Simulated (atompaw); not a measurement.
# Curium: generating and testing a PAW (atompaw) potential

Aim: build the potential from the settings below, then test how well it stands in for the atom: scattering, ghost states and the plane-wave cutoff that it needs.

The numbers are computed with atompaw 4.2.0.5 (PBE, scalar-relativistic, spin-unpolarised reference atom).

8 further runs of the same task are left out: 4 that didn't finish, 4 set aside as unsound or not needed.

## 1. The atom and the settings

Typed settings, in words:

* element: curium (Cm, Z = 96)
* type: PAW
* frozen core: [Xe] 4f14 5d10
* valence charge: 18
* reference configuration: 5f7 6s2 6p6 6d1 7s1.5 7p0 (charge +0.5)
* partial waves: 6s (bound): rc 1.90 bohr; 7s (bound): rc 3.00 bohr; 6p (bound): rc 2.55 bohr; 7p (bound, empty): rc 3.00 bohr; 6d (bound): rc 3.00 bohr; 6d channel at 0.4 Ry: rc 3.00 bohr; 5f (bound): rc 1.65 bohr; 5f channel at 0.25 Ry: rc 1.65 bohr
* local potential: bessel scheme, radius 2.70 bohr
* core correction: smooth core density matched at 2.40 bohr
* augmentation charge: besselshape compensation charge, radius 2.50 bohr; PAW radius 3.00 bohr; waves and projectors: custom rrkj gramschmidtortho

An earlier all-electron run gives the scale for the radii.

All-electron outer shells of the reference configuration (PBE, scalar-relativistic, ld1.x):

```
shell  level (eV)  outermost node (bohr)  outermost maximum (bohr)
   5p     -250.55                   0.38                      0.65
   5d     -124.10                   0.40                      0.73
   6s      -59.12                   0.72                      1.23
   6p      -29.02                   0.82                      1.49
   5f       -9.86                   0.40                      0.91
   7s       -7.12                   1.60                      3.19
   6d       -4.79                   0.98                      2.22
   7p       -3.19                   2.05                      4.47
```

## 2. Generating the potential

File Cm.input:

```
Cm 96
GGA-PBE scalarrelativistic loggrid 2001 logderivrange -6 5 276
7 7 6 5 0 0
7 0 1.5
7 1 0
6 2 1
5 3 7
0 0 0
c
c
c
c
c
v
v
c
c
c
c
v
v
c
c
c
v
c
v
3
3.00 2.50 2.70 2.40
n
n
y
0.4
n
y
0.25
n
custom rrkj gramschmidtortho besselshape
bessel
1.90
3.00
2.55
3.00
3.00
3.00
1.65
1.65
PWSCFOUT
UPFDX 0.0125d0 UPFXMIN -7.d0 UPFZMESH 96.d0
END
```

Launch:

```
$ atompaw < Cm.input > Cm.log
```

What the program wrote to the file Cm (summary file):

```text
 Completed calculations for Cm (AE)

 Exchange-correlation type: GGA, Perdew-Burke-Ernzerhof

 Radial integration grid is logarithmic 
 r0 =   7.2470609E-05 h =   6.9571785E-03   n =      2001 rmax =   8.0000000E+01

 Scalar relativistic calculation

 AEatom converged in  35 iterations
   nz     =  96.00
   delta  =       3.586920738824E-14

 All Electron Orbital energies:         
  n  l      occupancy      energy
  1  0      2.0000000E+00 -9.4805163E+03
  2  0      2.0000000E+00 -1.8024176E+03
  3  0      2.0000000E+00 -4.6166306E+02
  4  0      2.0000000E+00 -1.2093498E+02
  5  0      2.0000000E+00 -2.7737022E+01
  6  0      2.0000000E+00 -4.3450385E+00
  7  0      1.5000000E+00 -5.2303112E-01
  2  1      6.0000000E+00 -1.4719982E+03
  3  1      6.0000000E+00 -3.7095954E+02
  4  1      6.0000000E+00 -9.1388342E+01
  5  1      6.0000000E+00 -1.8415102E+01
  6  1      6.0000000E+00 -2.1326498E+00
  7  1      0.0000000E+00 -2.3464936E-01
  3  2      1.0000000E+01 -2.9789003E+02
  4  2      1.0000000E+01 -6.3597605E+01
  5  2      1.0000000E+01 -9.1212568E+00
  6  2      1.0000000E+00 -3.5219498E-01
  4  3      1.4000000E+01 -3.4792056E+01
  5  3      7.0000000E+00 -7.2444800E-01

 Total energy
   Total                    :   -62451.11358934894815

 ---
 Completed calculations for Cm (SC)

 Exchange-correlation type: GGA, Perdew-Burke-Ernzerhof

 Radial integration grid is logarithmic 
 r0 =   7.2470609E-05 h =   6.9571785E-03   n =      2001 rmax =   8.0000000E+01

 Scalar relativistic calculation

 SCatom converged in   4 iterations
   nz     =  96.00
   delta  =       1.208996896220E-14

 Valence Electron Orbital energies:         
  n  l      occupancy      energy
   6  0      2.0000000E+00 -4.3450385E+00
   7  0      1.5000000E+00 -5.2303112E-01
   6  1      6.0000000E+00 -2.1326498E+00
   7  1      0.0000000E+00 -2.3464936E-01
   6  2      1.0000000E+00 -3.5219498E-01
   5  3      7.0000000E+00 -7.2444801E-01

 Total energy
   Total                    :   -62451.11358936737088
   Valence                  :    -1180.90897684510924

 PAW parameters: 
       lmax =            3
         rc =    3.0197452301138257     
        irc =         1530
   rc_shape =    2.5025837247323568     
    rc_vloc =    2.7016286236033760     
    rc_core =    2.4002655634521326     
   Vloc: truncated form - Vps(r)=A.sin(qr)/r for r<rc
   Projector type: RRKJ pseudization + Gram-Schmidt ortho.
   Bessel compensation charge shape zeroed at   2.5026E+00

 Number of basis functions     8
 No.   n  nodes  l      Energy         Cp coeff         Occ
  1    6    5    0   -0.4345039E+01  0.1000000E+01  0.2000000E+01
  2    7    6    0   -0.5230311E+00  0.6955960E+00  0.1500000E+01
  3    6    4    1   -0.2132650E+01  0.1000000E+01  0.6000000E+01
  4    7    5    1   -0.2346494E+00  0.4989490E+00  0.0000000E+00
  5    6    3    2   -0.3521950E+00  0.1000000E+01  0.1000000E+01
  6  999    4    2    0.4000000E+00  0.2591791E-01  0.0000000E+00
  7    5    1    3   -0.7244480E+00  0.1000000E+01  0.7000000E+01
  8  999    2    3    0.2500000E+00  0.8055897E-01  0.0000000E+00

 Eigenvalues of overlap operator (in the basis of projectors):
    1        1.15038857E-02
    2        1.38861005E-01
    3        1.86420284E-01
    4        1.59696084E+00
    5        3.19990901E+00
    6        6.66254046E+00
    7        8.89779121E+00
    8        1.05303155E+01

 Orbital leakage outside PAW augmentation regions
   orb  is_core?  %out_of_sphere
   1 0    T           0.00
   2 0    T           0.00
   3 0    T          -0.00
   4 0    T           0.00
   5 0    T           0.00
   6 0    F           0.20
   7 0    F          68.33
   2 1    T           0.00
   3 1    T           0.00
   4 1    T           0.00
   5 1    T           0.00
   6 1    F           2.47
   7 1    F          92.46
   3 2    T          -0.00
   4 2    T           0.00
   5 2    T           0.00
   6 2    F          40.92
   4 3    T           0.00
   5 3    F           1.43

 Summary of PAW energies
   Total valence energy     :  -1180.90897231459189
   Smooth energy            :    109.95637746245721
   One center               :  -1290.86534977704900
   Smooth kinetic           :     63.47362627597286
   Vloc energy              :     49.66010843397792
   Smooth exch-corr         :    -19.01056115772560
   One-center xc            :  -1000.82683342330699
```

Run time: 10 s. Hardware: 1 thread of Intel Xeon 6975P-C, shared host.

Partial waves on a coarse radial grid (AE all-electron, PS pseudo):

```csv
r (bohr),6d AE,6d PS,7p AE,7p PS
0.115,-0.0818,0.0004,-0.0592,0.0153
0.231,0.1671,0.0031,0.0845,0.0601
0.346,0.0745,0.0103,0.0196,0.1294
0.462,-0.1352,0.0239,-0.0976,0.2179
0.577,-0.2558,0.0448,-0.1278,0.3158
0.692,-0.2593,0.0739,-0.0789,0.4146
0.808,-0.1802,0.1113,0.0057,0.5062
0.923,-0.0618,0.1559,0.0895,0.5807
1.038,0.0670,0.2065,0.1551,0.6327
1.154,0.1903,0.2619,0.1969,0.6579
1.269,0.2978,0.3189,0.2146,0.6542
1.385,0.3884,0.3763,0.2122,0.6221
1.500,0.4605,0.4307,0.1937,0.5654
1.615,0.5163,0.4805,0.1635,0.4888
1.731,0.5581,0.5242,0.1248,0.3972
1.846,0.5874,0.5599,0.0812,0.2989
1.962,0.6066,0.5873,0.0344,0.1985
2.077,0.6173,0.6058,-0.0131,0.1030
2.192,0.6213,0.6161,-0.0603,0.0156
2.308,0.6200,0.6189,-0.1066,-0.0620
2.423,0.6144,0.6155,-0.1506,-0.1275
2.538,0.6056,0.6072,-0.1922,-0.1824
2.654,0.5941,0.5953,-0.2315,-0.2284
2.769,0.5808,0.5814,-0.2676,-0.2670
2.885,0.5659,0.5660,-0.3010,-0.3010
3.000,0.5501,0.5501,-0.3312,-0.3312
```

## 3. Scattering by logarithmic derivatives

Taken from the files of the generation run. The phase is arctan(r·u′/u) with u = r·R, unwrapped, with energies in Ry. A pole is an energy at which the radial function vanishes at the test radius. The pseudo phase is shifted by a multiple of π to meet the all-electron one at the reference energy. Levels narrower than the energy grid can be missing from the poles. The last column is the largest difference on the grid between −1 and +1 Ry.

| channel | radius (bohr) | reference (Ry) | poles AE | poles PS | window around the reference with phases within 0.05 rad (Ry) | largest difference near zero (rad) |
| --- | --- | --- | --- | --- | --- | --- |
| s | 3.02 | -0.52 | -4.32, 1.78 | -4.32, 1.46 | below 1.8 | 0.026 |
| p | 3.02 | -0.23 | -1.97, 3.59 | -1.97, 3.04 | below 0.8 | 0.056 |
| d | 3.02 | -0.35 | 0.51 | 0.51 | below 2.8 | 0.000 |
| f | 3.02 | -0.72 | -0.67, 3.47 | -0.67, 3.59 | below 4.9 | 0.002 |

Phases (rad) along the scan:

```csv
E (Ry),p AE,p PS,d AE,d PS
-6.00,1.422,1.422,1.430,1.430
-5.52,1.414,1.413,1.423,1.423
-5.04,1.404,1.404,1.416,1.416
-4.56,1.392,1.391,1.407,1.407
-4.08,1.376,1.375,1.396,1.396
-3.60,1.354,1.353,1.382,1.382
-3.12,1.315,1.314,1.365,1.365
-2.64,1.209,1.207,1.341,1.341
-2.16,-1.182,-1.182,1.307,1.307
-1.68,-1.704,-1.704,1.250,1.250
-1.20,-1.793,-1.794,1.132,1.132
-0.72,-1.874,-1.874,0.704,0.704
-0.24,-1.994,-1.994,-0.994,-0.994
0.24,-2.257,-2.260,-1.479,-1.479
0.72,-3.051,-3.089,-1.621,-1.621
1.20,-4.057,-4.106,-1.713,-1.713
1.68,-4.407,-4.444,-1.809,-1.808
2.16,-4.548,-4.583,-1.963,-1.959
2.64,-4.624,-4.663,-2.365,-2.339
3.12,-4.675,-4.722,-3.576,-3.491
3.60,-4.713,-4.776,-4.270,-4.232
4.08,-4.746,-4.839,-4.478,-4.456
4.56,-4.778,-4.934,-4.573,-4.556
```

## 4. Cutoff and ghost test in a Bessel basis

This step uses the generator's waves and projectors in a separate script. Basis: spherical Bessel functions vanishing at 20 bohr, q² up to the cutoff; potential fixed at the reference.

All-electron valence levels (Ry): 6s -4.3450, 7s -0.5230, 6p -2.1326, 7p -0.2346, 6d -0.3522, 5f -0.7244. The lowest levels of each channel (Ry) by cutoff; the last column sums, over occupied levels, occupation times the distance from the level at 400 Ry. A positive value at high cutoff is not a bound level.

```csv
cutoff (Ry),s #1,s #2,p #1,p #2,d #1,f #1,Σ f·Δε (mRy)
8,-4.2447,-0.5230,-2.1176,-0.2022,-0.3475,0.0161,5479.6
18,-4.3447,-0.5230,-2.1324,-0.2342,-0.3522,0.0135,5168.3
35,-4.3450,-0.5231,-2.1326,-0.2346,-0.3522,-0.6623,435.2
50,-4.3450,-0.5231,-2.1326,-0.2346,-0.3522,-0.7228,12.1
60,-4.3450,-0.5231,-2.1326,-0.2346,-0.3522,-0.7231,9.7
80,-4.3450,-0.5231,-2.1327,-0.2346,-0.3522,-0.7243,1.4
100,-4.3450,-0.5231,-2.1327,-0.2346,-0.3522,-0.7244,0.9
120,-4.3451,-0.5231,-2.1327,-0.2346,-0.3522,-0.7244,0.2
400,-4.3451,-0.5231,-2.1327,-0.2346,-0.3522,-0.7245,0.0
```

The sum stays within 10 mRy from 60 Ry and within 1 mRy from 100 Ry. The sum leaves out empty levels, which can need more. Ghost test: no level below the all-electron spectrum of its channel (s, p, d, f tested).

## 5. Outcome

```
                                                quantity                                              value
               cutoffs for 10 and 1 mRy, occupied levels                                   60 Ry and 100 Ry
                                            bound ghosts                                         none found
largest phase difference near zero energy, channels read                                          0.056 rad
         lowest eigenvalue of the overlap (Bessel basis)                                          0.087 (p)
        share of valence orbitals outside the PAW sphere  6s 0 %, 7s 68 %, 6p 2 %, 7p 92 %, 6d 41 %, 5f 1 %
                                                UPF file                                            written
```

It counts as of middling hardness, with 60 Ry needed at the looser tolerance. The slowest occupied level is 5f: taken alone it needs 70 Ry to come within 1 mRy, against 18 Ry for 6s. It is free of bound ghosts as far as tested. Of the channels read, p scatters worst near zero energy, by up to 0.06 rad. These are tests on the free atom; a crystal test is still owed.
